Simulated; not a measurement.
# The cluster B₇N₆+: reading failed and doubtful runs

1 input was typed for the cluster B₇N₆+. Each is run as it stands; the log then has to tell whether the result can be used.

Program: an electronic-structure code, Gaussian basis. Level of theory: the settings change from run to run. These are calculated values, not measurements.

2 further runs of the same task are left out: 2 set aside as unsound or not needed.

## (1) The molecule

An earlier PBE-D4/def2-SVP relaxation fixed the geometry.

13 atoms, charge 1, spin multiplicity 1.

Atoms are counted from 1 here; the program's logs count them from 0.

Bond lengths: B1–B7 1.639 Å, B1–N8 1.279 Å, B2–N11 1.330 Å, B2–N12 1.330 Å, B3–N9 1.301 Å, B3–N13 1.363 Å, B4–N10 1.347 Å, B4–N11 1.316 Å, B5–N9 1.347 Å, B5–N12 1.316 Å, B6–N8 1.363 Å, B6–N10 1.301 Å, B7–N13 1.279 Å. Angles: B7–B1–N8 153.8°, N11–B2–N12 174.0°, N9–B3–N13 169.9°, N10–B4–N11 173.2°, N9–B5–N12 173.2°, N8–B6–N10 169.9°, B1–B7–N13 153.8°, B1–N8–B6 142.0°, B3–N9–B5 131.0°, B4–N10–B6 131.0°, B2–N11–B4 133.0°, B2–N12–B5 133.0°, B3–N13–B7 142.0°.

## (2) Attempt 1

The input, in.yaml:

```yaml
crystal:
  periodic: [false, false, false]
  atoms:
    - {symbol: B, position_ang: [2.154703, -0.623586, 1.668467]}
    - {symbol: B, position_ang: [-1.911160, 1.249694, -1.188697]}
    - {symbol: B, position_ang: [0.125213, -2.531470, -0.954285]}
    - {symbol: B, position_ang: [-0.663963, 2.513162, 0.465366]}
    - {symbol: B, position_ang: [-1.560976, -1.059440, -1.847226]}
    - {symbol: B, position_ang: [1.182192, 1.675880, 1.768326]}
    - {symbol: B, position_ang: [1.816452, -1.970317, 0.797141]}
    - {symbol: N, position_ang: [1.971326, 0.593191, 2.018441]}
    - {symbol: N, position_ang: [-0.877996, -2.213360, -1.719615]}
    - {symbol: N, position_ang: [0.324411, 2.573437, 1.378468]}
    - {symbol: N, position_ang: [-1.586121, 2.307103, -0.450129]}
    - {symbol: N, position_ang: [-2.133494, 0.125000, -1.863122]}
    - {symbol: N, position_ang: [1.159393, -2.639294, -0.073156]}
basis:
  gaussian: {orbitals: def2-TZVP}
total_charge: 1
hamiltonian: {xc: {name: wB97M-V}, dispersion: rvv10}
scf: {omitted_lower_state_checks: [starts]}
```

The run is started by

```console
dft run in.yaml --threads 6 --pin off --events-out ev --progress --plain --max-ram 7833MiB
```

The log of the run:

```text
Error: invalid value for `hamiltonian.dispersion`: this functional's text states its nonlocal part
```

Wall time 0.05 s (6 threads of Intel Xeon at 2.50GHz, shared host).

What is wrong: Refused before any calculation. The dispersion term doesn't go with the functional. To mend it, leave the dispersion key out, since this functional holds its own nonlocal correlation.

## (3) How the tries ended

```csv
attempt,level,ended,cause,time
1,wB97M-V/def2-TZVP,refused,the dispersion term doesn't go with the functional,0.05 s
```

1 refused. A refusal costs next to no computing time.
